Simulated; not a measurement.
# SiIr3Ru: from a guess to a relaxed structure, part 2 of 3

Where does this trial cell of SiIr3Ru go when cell and atoms are let free?

DFT PBE, scalar-relativistic, plane waves, PAW.

## 4. Spin check on a coarse mesh

input.yaml

```yaml
crystal:
  lattice:
    - [4.3642421263, 0.0, 0.0]
    - [0.0, 4.3642421263, 0.0]
    - [0.0, 0.0, 4.3642421263]
  atoms:
    - { symbol: Si, position: [0.0, 0.0, 0.0] }
    - { symbol: Ru, position: [0.5, 0.5, 0.5], spin: 1.0 }
    - { symbol: Ir, position: [0.5, 0.0, 0.0], spin: 1.0 }
    - { symbol: Ir, position: [0.0, 0.5, 0.0], spin: 1.0 }
    - { symbol: Ir, position: [0.0, 0.0, 0.5], spin: 1.0 }
basis:
  ecutwfc: 420
kpoints:
  mp_grid: { grid: [4, 4, 4] }
hamiltonian:
  xc: pbe
scf:
  occupations: { method: gaussian, width: 0.1 }
  lower_state_search: "off"
output:
  forces: true
  stress: true
  eigenvalues: true
  populations: true
magnetization:
  spin_polarized: true
```

Launch:

```
$ dft run input.yaml --threads 1 --pin off --max-ram 2560MiB --backend cpu --events-out ev --progress --plain --runs-dir out
```

The program printed (excerpt; [...] marks lines left out):

```text
[...]
SCF converged after 24 iterations
Magnetization: 3.9049 μB (37.4524 up, 33.5476 down)
Absolute magnetization: 3.9869 μB (∫|ρ↑−ρ↓|, with the PAW one-centre terms)
Spin contamination: 0.0434 ħ² per cell (⟨S²⟩ above its minimum at these occupations)
[...]
       -0.000000       3.740740       0.000000
        0.000000       0.000000       3.740740
  P = ⅓ Tr σ = 3.7407 GPa (37.407 kbar)
--- Band table (eV; the first three rows and the last of 20) ---
[...]
--- Löwdin populations: 5 sites ---
  site symbol       q [e]    m [muB]
     0     Si      4.1019     0.0008
     1     Ru     15.7637     2.4476
     2     Ir     16.7857     0.4962
     3     Ir     16.7857     0.4962
     4     Ir     16.7857     0.4962
  spilling = 0.010949 (of n_electrons = 71.000000)
```

Run time: 11 s. Hardware: 1 thread of Arm Neoverse V2, shared host; peak memory 0.37 GiB.

Site by site:

| atom | moment in the atom's sphere (μB) | Löwdin electrons |
| --- | --- | --- |
| Si1 | 0.01 | 4.10 |
| Ru2 | 2.37 | 15.76 |
| Ir3 | 0.40 | 16.79 |
| Ir4 | 0.40 | 16.79 |
| Ir5 | 0.40 | 16.79 |

The Löwdin counts miss 0.78 of the 71 electrons, which the atomic orbitals do not span, so they are no charges.

The same cell is solved with trial moments on Ir and Ru. The largest site moment that stays is 2.37 μB and the cell's total 3.90 μB. The workflow keeps spin only above 0.25 μB on a site, so spin is kept from here on.

## 5. Full relaxation

The end of the coarse run is made exact in the group found at a tolerance of 0.06 Å and reduced to its primitive cell.

input.yaml

```yaml
crystal:
  lattice:
    - [4.3642421263, 0.0, 0.0]
    - [0.0, 4.3642421263, 0.0]
    - [0.0, 0.0, 4.3642421263]
  atoms:
    - { symbol: Si, position: [0.0, 0.0, 0.0] }
    - { symbol: Ru, position: [0.5, 0.5, 0.5], spin: 2.61 }
    - { symbol: Ir, position: [0.5, 0.0, 0.0], spin: 0.44 }
    - { symbol: Ir, position: [0.0, 0.5, 0.0], spin: 0.44 }
    - { symbol: Ir, position: [0.0, 0.0, 0.5], spin: 0.44 }
basis:
  ecutwfc: 420
kpoints:
  mp_grid: { grid: [8, 8, 8] }
hamiltonian:
  xc: pbe
scf:
  occupations: { method: gaussian, width: 0.1 }
output:
  forces: true
  stress: true
  eigenvalues: true
  populations: true
  write_density: true
  write_potential: true
  elf: true
  volumetric_format: npy
magnetization:
  spin_polarized: true
relax:
  adjacent_minimum: "off"
  f_tol: 0.01
  max_steps: 80
  cell: { stress_tol: 0.05 }
```

Launch:

```
$ dft run input.yaml --threads 1 --pin off --max-ram 2560MiB --backend cpu --events-out ev --progress --plain --runs-dir out
```

The program printed:

```text
Warning: RAYON_NUM_THREADS=1 ignored (pool sized by the plan → 1); use --threads N
Engine: dft, aarch64-unknown-linux-gnu
Pseudopotentials: kind: paw
Pseudopotential: Si, paw, valence charge 4, recommended cutoff 420 eV (normal), Si.paw
Pseudopotential: Ru, paw, valence charge 16, recommended cutoff 420 eV (normal), Ru.paw
Pseudopotential: Ir, paw, valence charge 17, recommended cutoff 420 eV (normal), Ir.paw
Functional definition: PBE
  parameter kappa = 0.804
  parameter beta = 0.06672455060314922
  exchange = pbe_x(kappa = kappa, mu = beta*pi^2/3)
  correlation = pbe_c(beta = beta)
Crystal: 5 atoms, lattice volume = 83.124 Å³
Basis set: ecut = 420 eV, 1647 PW (Γ), exchange–correlation on 60×60×60 points (8 copies of the dense FFT grid, shifted against one another)
Bands: 45, of which v1, the nominal top of the filled ones, is band 36 counted from 1 (35 counted from 0)
Symmetry: 48 space group operations
Space group: Pm-3m (ITA 221), of the structure as read, at distance tolerance 4.4e-5 Å
Magnetic group: BNS 221.92 (UNI 1594), of the structure as read, at distance tolerance 4.4e-5 Å
k-points: 35 of 512
Non-local potential: Si, projectors of the file, l = 0: 2, l = 1: 2, l = 2: 2
Non-local potential: Ru, projectors of the file, l = 0: 3, l = 1: 2, l = 2: 2, l = 3: 1
Non-local potential: Ir, projectors of the file, l = 0: 3, l = 1: 2, l = 2: 2, l = 3: 1
PAW form: soft (Blöchl's): semilocal exchange-correlation on the pseudo side does not see the compensation charge
PAW one-centre angular grid: Si, 110 points (default); XC on 64 Gauss nodes
PAW one-centre angular grid: Ru, 590 points (default); XC on 64 Gauss nodes
PAW one-centre angular grid: Ir, 590 points (default); XC on 64 Gauss nodes
Initial density: superposition of atomic densities (chi_scale 0.1, normalization cell)
Starting moments: Σ|m| = 3.93 μB on 4 of 5 sites
Initial wavefunctions: pseudopotential atomic-orbital guess
Functional: x = pbe(κ = 0.804, μ = 0.2195149727645171), c = pbe(β = 0.06672455060314922)
SCF iter   1: F=—  HF=-42314.546850 eV  |F-HF|=—  |Δ(HF+E_count)|=         —  Δρ=3.20e-2 (↑3.14e-2 ↓3.20e-2)  dr2=6.48e0  dr2_m=3.33e-2  M=3.529 μB ∫|m|=3.547 μB  β_m=0.30  ethr=3.10e-3  ⟨swp⟩=6.2  Hψ=12162  notcnv=0
Mixer restart at iter 1: flushing history
preconditioner: auto → Kerker (q_TF=auto, 2.658 Å⁻¹)  [metal: Δε(μ)=0.002 eV  Ē_g=6.865 eV  σ=0.100 eV  W_gap=0.01  n_scr=26 (ndim 8)  ℏωp=25.4 eV  f_vac=0.000  D(μ)=9.85/eV (n_scr^D=146)]
spin=Collinear: Kerker preconditioning applied to the charge; magnetization (m = ρ↑ − ρ↓) channel mixes plain (no charge-response kernel on spin).
SCF iter   2: F=—  HF=-42314.593251 eV  |F-HF|=—  |Δ(HF+E_count)|=   4.64e-2  Δρ=2.33e-2 (↑2.01e-2 ↓2.33e-2)  dr2=3.53e0  dr2_m=1.98e-2  M=3.558 μB ∫|m|=3.584 μB  β_m=0.62  ethr=3.10e-3  ⟨swp⟩=2.0  Hψ=4203  notcnv=0  defer=180
SCF iter   3: F=—  HF=-42315.099989 eV  |F-HF|=—  |Δ(HF+E_count)|=   5.07e-1  Δρ=8.22e-3 (↑8.22e-3 ↓5.61e-3)  dr2=2.37e-1  dr2_m=5.72e-3  M=3.625 μB ∫|m|=3.683 μB  β_m=0.81  ethr=3.10e-3  ⟨swp⟩=2.6  Hψ=5035  notcnv=0  defer=185
SCF iter   4: F=—  HF=-42315.103418 eV  |F-HF|=—  |Δ(HF+E_count)|=         —  Δρ=5.35e-3 (↑3.53e-3 ↓5.35e-3)  dr2=3.39e-2  dr2_m=9.55e-3  M=3.870 μB ∫|m|=3.937 μB  β_m=0.81  ethr=3.34e-4  ⟨swp⟩=2.1  Hψ=6396  notcnv=0  defer=202
Mixer restart at iter 4: flushing history
SCF iter   5: F=—  HF=-42315.131383 eV  |F-HF|=—  |Δ(HF+E_count)|=   2.80e-2  Δρ=2.67e-3 (↑1.40e-3 ↓2.67e-3)  dr2=9.73e-3  dr2_m=2.22e-3  M=3.895 μB ∫|m|=3.970 μB  β_m=0.90  ethr=4.78e-5  ⟨swp⟩=2.0  Hψ=4945  notcnv=0  defer=199
SCF iter   6: F=—  HF=-42315.130435 eV  |F-HF|=—  |Δ(HF+E_count)|=   9.48e-4  Δρ=6.98e-4 (↑5.18e-4 ↓6.98e-4)  dr2=6.56e-4  dr2_m=7.28e-5  M=3.928 μB ∫|m|=4.009 μB  β_m=0.95  ethr=1.37e-5  ⟨swp⟩=2.0  Hψ=4474  notcnv=0  defer=199
SCF iter   7: F=—  HF=-42315.131730 eV  |F-HF|=—  |Δ(HF+E_count)|=   1.30e-3  Δρ=8.97e-4 (↑7.25e-4 ↓8.97e-4)  dr2=2.73e-4  dr2_m=4.64e-4  M=3.972 μB ∫|m|=4.053 μB  β_m=0.95  ethr=9.24e-7  ⟨swp⟩=2.0  Hψ=5611  notcnv=0  defer=195
SCF iter   8: F=—  HF=-42315.131941 eV  |F-HF|=—  |Δ(HF+E_count)|=   2.11e-4  Δρ=1.98e-4 (↑9.27e-5 ↓1.98e-4)  dr2=2.24e-5  dr2_m=1.22e-5  M=4.060 μB ∫|m|=4.143 μB  β_m=0.97  ethr=3.85e-7  ⟨swp⟩=2.0  Hψ=5454  notcnv=0  defer=196
SCF iter   9: F=—  HF=-42315.132043 eV  |F-HF|=—  |Δ(HF+E_count)|=   1.03e-4  Δρ=4.97e-5 (↑2.16e-5 ↓4.97e-5)  dr2=1.28e-6  dr2_m=5.67e-7  M=4.082 μB ∫|m|=4.166 μB  β_m=0.99  ethr=3.16e-8  ⟨swp⟩=2.1  Hψ=5465  notcnv=0  defer=196
SCF iter  10: F=—  HF=-42315.132044 eV  |F-HF|=—  |Δ(HF+E_count)|=   8.25e-7  Δρ=2.64e-5 (↑2.42e-5 ↓2.64e-5)  dr2=1.77e-7  dr2_m=4.14e-7  M=4.080 μB ∫|m|=4.163 μB  β_m=0.99  ethr=1.80e-9  ⟨swp⟩=2.0  Hψ=4964  notcnv=0  defer=196
SCF iter  11: F=—  HF=-42315.132044 eV  |F-HF|=—  |Δ(HF+E_count)|=   2.29e-7  Δρ=6.10e-6 (↑4.65e-6 ↓6.10e-6)  dr2=6.23e-8  dr2_m=1.01e-8  M=4.083 μB ∫|m|=4.167 μB  β_m=1.00  ethr=2.49e-10  ⟨swp⟩=2.5  Hψ=5713  notcnv=0  defer=196
SCF iter  12: F=—  HF=-42315.132045 eV  |F-HF|=—  |Δ(HF+E_count)|=   1.57e-8  Δρ=2.22e-6 (↑1.18e-6 ↓2.22e-6)  dr2=8.27e-9  dr2_m=1.45e-9  M=4.083 μB ∫|m|=4.167 μB  β_m=1.00  ethr=8.77e-11  ⟨swp⟩=2.0  Hψ=5086  notcnv=0  defer=196
SCF iter  13: F=-42315.132045 eV  HF=-42315.132045 eV  |F-HF|=5.46e-10  |Δ(HF+E_count)|=  1.46e-10  Δρ=4.65e-7 (↑2.14e-7 ↓4.65e-7)  dr2=7.24e-10  dr2_m=3.04e-11  M=4.083 μB ∫|m|=4.167 μB  ethr=1.16e-11  ⟨swp⟩=11.3  Hψ=17915  notcnv=0
SCF 1 converged in 13 iterations: F = -42315.132045 eV  dr2 = 7.24e-10
relax step   1: F+E_penalty+E_count = -42315.13204450 eV  Δ(F+E_penalty+E_count) = +0.000e0 eV  max|allowed force component| = 2.251e-29 eV/Å  Δτ_max = 0.0000 Å  P = +4.287 GPa  Ω = 83.124 Å³  (13 SCF iters, dr2 threshold 1.00e-7 eV, accepted)
[... 17 lines left out ...]
relax step   2: F+E_penalty+E_count = -42315.16051807 eV  Δ(F+E_penalty+E_count) = -2.847e-2 eV  max|allowed force component| = 1.933e-29 eV/Å  Δτ_max = 0.0000 Å  P = -0.553 GPa  Ω = 85.610 Å³  energy of the carried Pulay correction = -8.682e-4 eV  (8 SCF iters, dr2 threshold 5.00e-7 eV, accepted)
[... 10 lines left out ...]
relax step   3: F+E_penalty+E_count = -42315.16111380 eV  Δ(F+E_penalty+E_count) = -5.957e-4 eV  max|allowed force component| = 1.809e-29 eV/Å  Δτ_max = 0.0000 Å  P = +0.011 GPa  Ω = 85.319 Å³  energy of the carried Pulay correction = -7.678e-4 eV  (6 SCF iters, dr2 threshold 5.00e-7 eV, accepted)
[... 13 lines left out ...]
relax step   4: F+E_penalty+E_count = -42315.16181882 eV  Δ(F+E_penalty+E_count) = -7.050e-4 eV  max|allowed force component| = 1.273e-29 eV/Å  Δτ_max = 0.0000 Å  P = +0.004 GPa  Ω = 85.319 Å³  stress off target by 4.11e-3 GPa  SCF on the basis re-selected at this cell (its energy is not comparable with the rows above)  (9 SCF iters)
basis re-selected at this cell: Δ(F+E_penalty+E_count) = -7.050e-4 eV, ΔP = -0.006 GPa vs the last step (what re-selecting the basis moved, of the pressure what is left beyond the Pulay correction that the steps carried, after the strain that the cell walked since its last selection, with what the two solves' SCF thresholds leave and, on support functions, any second-order correction that the steps lacked; it is no measure of the basis error at this ecutwfc). This SCF's stress stands 4.11e-3 GPa from its target on what of the cell is left free (relax.cell.stress_tol is 5.00e-2 GPa) and its largest allowed force component is 1.27e-29 eV/Å (relax.f_tol is 1.00e-2 eV/Å): within both
SCF converged after 9 iterations
Magnetization: 4.4538 μB (37.7269 up, 33.2731 down)
Absolute magnetization: 4.5470 μB (∫|ρ↑−ρ↓|, with the PAW one-centre terms)
Spin contamination: 0.0441 ħ² per cell (⟨S²⟩ above its minimum at these occupations)
Per-site moments (μB) at R_I (Å): [(0.01639983917444774, 0.907977585083804), (2.657464105339561, 1.2840742151562865), (0.4703689840001394, 0.907977585083804), (0.4703689840001391, 0.907977585083804), (0.4703689840001397, 0.907977585083804)]
Free energy (F): -42315.161819 eV
Harris-Foulkes:  -42315.161819 eV  (|F-HF|=7.28e-12)
Internal energy: -42315.123971 eV  (E = F + TS)
E sigma→0 (E₀):  -42315.142895 eV
Entropy (-TS):   -0.037848 eV (-7.570 meV/atom)
Fermi energy:    17.043603 eV
--- Per-component energies (eV) ---
  E_band       = -748.488290
  E_kinetic    = 2427.449757
  E_local      = -6176.601257  (includes V_loc(G=0)·N_el)
  E_nonlocal   = 597.009532
  E_hartree    = 2254.722488
  E_xc         = -1045.691293
  E_vxc        = -1180.304738  (∫ρ·V_xc dr)
  E_paw        = -31648.066953  (= ΣΔE_a)
  E_vpaw       = -925.486751  (= ΣTr[D̂ρ^β])
  E_aug_tail   = 0.000007  (compensation charges beyond the density's cutoff)
  E_ewald      = -8723.946253
  E_smearing   = -0.037848  (= −TS)
  E_closure    = -0.000000  (closes the sum)
  Σ components = -42315.161819   (vs F -42315.161819, Δ=0.00e0)
--- Forces (eV/Å), atoms counted from 1 ---
  atom   1  Si    -0.00000000    -0.00000000     0.00000000
  atom   2  Ru     0.00000000     0.00000000     0.00000000
  atom   3  Ir    -0.00000000     0.00000000     0.00000000
  atom   4  Ir    -0.00000000    -0.00000000     0.00000000
  atom   5  Ir    -0.00000000     0.00000000     0.00000000
  max |Σ_I F_I| component: 2.05e-29 eV/Å
--- Stress (GPa, compression-positive) ---
        0.004114       0.000000      -0.000000
        0.000000       0.004114       0.000000
       -0.000000       0.000000       0.004114
  P = ⅓ Tr σ = 0.0041 GPa (0.041 kbar)
--- Band table (eV; the first three rows and the last of 70) ---
  k-point 0 ↑: bands = ["-74.9425", "-74.9339", "-74.9339", "-56.5511", "-32.2684", "-32.2684", "-32.2684", "-31.7411", "-31.7411", "-31.7411", "-31.7318", "-31.7318", "-31.7318", "-26.5650", "-26.5650", "-26.5650", "4.8692", "10.9005", "11.8457", "11.8457", "11.8457", "12.3522", "12.3522", "14.1833", "14.1833", "14.1833", "14.2361", "14.2361", "15.3164", "15.3164", "15.3164", "16.1731", "16.1731", "16.8965", "16.8965", "16.8965", "17.0664", "17.0664", "17.0664", "17.1220", "21.2795", "21.2795", "22.5931", "22.5931", "22.5931"]
[... 3 lines left out ...]
--- Relaxed structure (3 steps of the walk, 3 accepted, 1 SCFs on fresh bases) ---
  F+E_penalty+E_count = -42315.16181882 eV   max|allowed force component| = 1.273e-29 eV/Å   (the final SCF, on the basis selected at the relaxed cell)
  cell:  # Å, volume = 85.3186 Å³
    - [4.402315564042686, 6.449859136671837e-34, 6.419766481290786e-35]
    - [1.2869625617962622e-33, 4.402315564042686, 0.0]
    - [6.419766481290786e-35, 0.0, 4.402315564042686]
  atoms:
    - { symbol: Si, position: [-1.4709922812964367e-36, -7.35496140624412e-37, 4.13716579100726e-37] }
    - { symbol: Ru, position: [0.5, 0.5, 0.5] }
    - { symbol: Ir, position: [0.5, -2.7581105270530665e-37, 8.734016669911645e-37] }
    - { symbol: Ir, position: [2.2064884218799657e-36, 0.5, 8.73401666992837e-37] }
    - { symbol: Ir, position: [2.2064884218722254e-36, -2.7581105273230086e-37, 0.5] }
--- Löwdin populations: 5 sites ---
  site symbol       q [e]    m [muB]
     0     Si      4.1408     0.0165
     1     Ru     15.7299     2.7243
     2     Ir     16.7951     0.5844
     3     Ir     16.7951     0.5844
     4     Ir     16.7951     0.5844
  spilling = 0.010481 (of n_electrons = 71.000000)
```

It took 89 s on 1 thread of Arm Neoverse V2, shared host; peak memory 0.5 GiB.

Step by step:

```
step  energy from step 1 (eV/cell)  largest force component (eV/Å)  pressure (GPa)  volume (Å³)
   1                        0.0000                          0.0000            4.29        83.12
   2                       -0.0285                          0.0000           -0.55        85.61
   3                       -0.0291                          0.0000            0.01        85.32
   4                       -0.0298                          0.0000            0.00        85.32
```

Step 1 is the start. Step 4 repeats the geometry before it on a plane-wave basis chosen anew for that cell, so its energy need not be comparable with the rows above.

|  | before | after | change |
| --- | --- | --- | --- |
| a (Å) | 4.364 | 4.402 | +0.9 % |
| b (Å) | 4.364 | 4.402 | +0.9 % |
| c (Å) | 4.364 | 4.402 | +0.9 % |
| volume (Å³/atom) | 16.62 | 17.06 | +2.6 % |
| shortest distance (Å) | 2.182 | 2.201 | +0.9 % |
| space group (0.01 Å) | Pm-3m | Pm-3m | same |

Forces and stress were held to the start's 48 operations: a distortion of lower symmetry was not tested.

By site:

| atom | moment in the atom's sphere (μB) | Löwdin electrons |
| --- | --- | --- |
| Si1 | 0.02 | 4.14 |
| Ru2 | 2.66 | 15.73 |
| Ir3 | 0.47 | 16.80 |
| Ir4 | 0.47 | 16.80 |
| Ir5 | 0.47 | 16.80 |

The Löwdin counts miss 0.74 of the 71 electrons, which the atomic orbitals do not span, so they are no charges.

Density in a lattice plane of the grid's cell (edges 4.40 and 4.40 Å, at 1.000 of the third edge), which holds Si and Ir.

Ten even steps from '0' (0.06 e/Å³) to '9' (8.98 e/Å³):
```
000000012589998521000000
000000001357775310000000
000000000123432100000000
000000000011111000000000
000000000000000000000000
111000000000000000000011
432100000000000000000123
875310000000000000001357
998521000000000000012589
998631000000000000013689
998521000000000000012589
875310000000000000001357
432100000000000000000123
111000000000000000000011
000000000000000000000000
000000000011111000000000
000000000123432100000000
000000001357775310000000
000000012589998521000000
000000013689998631000000
```
Columns run along the first of these edges and rows up along the second, over one cell in 24 and 20 even steps from the bottom left corner. Atoms in the plane (fractional): Si at (1.00, 0.00), Ir at (0.50, 0.00), Ir at (0.00, 0.50).

ELF in the same plane.

Ten even steps from '0' (0.13) to '9' (0.67):
```
211477557997679975577411
123677545899999854577632
566776433578987533467766
777765432345554323456777
555444432222222223444455
654333332222122223333345
987532222211111222223578
999853222110001122235899
679974221100000112247997
359985221100000112258995
679974221100000112247997
999853222110001122235899
987532222211111222223578
654333332222122223333345
555444432222222223444455
777765432345554323456777
566776433578987533467766
123677545899999854577632
211477557997679975577411
730377558985358985577303
```
Columns run along the first of these edges and rows up along the second, over one cell in 24 and 20 even steps from the bottom left corner. Atoms in the plane (fractional): Si at (1.00, 0.00), Ir at (0.50, 0.00), Ir at (0.00, 0.50).

Both are smooth fields of the valence electrons: close to the nuclei they are not physical.

Spin density (up less down) in a lattice plane of the grid's cell (edges 4.40 and 4.40 Å, at 1.000 of the third edge), which holds Si and Ir.

Ten even steps from '0' (-0.01 e/Å³) to '9' (0.21 e/Å³):
```
000000113467876431100000
000000013689998631000000
000000012468886421000000
000000001234443210000000
110000000011111000000001
112110000000000000001121
234321000000000000012343
357742100000000000124775
579963100000000000136997
889973100000000000137998
579963100000000000136997
357742100000000000124775
234321000000000000012343
112110000000000000001121
110000000011111000000001
000000001234443210000000
000000012468886421000000
000000013689998631000000
000000113467876431100000
000000112236863221100000
```
Columns run along the first of these edges and rows up along the second, over one cell in 24 and 20 even steps from the bottom left corner. Atoms in the plane (fractional): Si at (1.00, 0.00), Ir at (0.50, 0.00), Ir at (0.00, 0.50).

Outside the cores ELF peaks at 0.58 in the shell around Si, 0.9 Å from Si.

(Continued in part 3 of 3.)
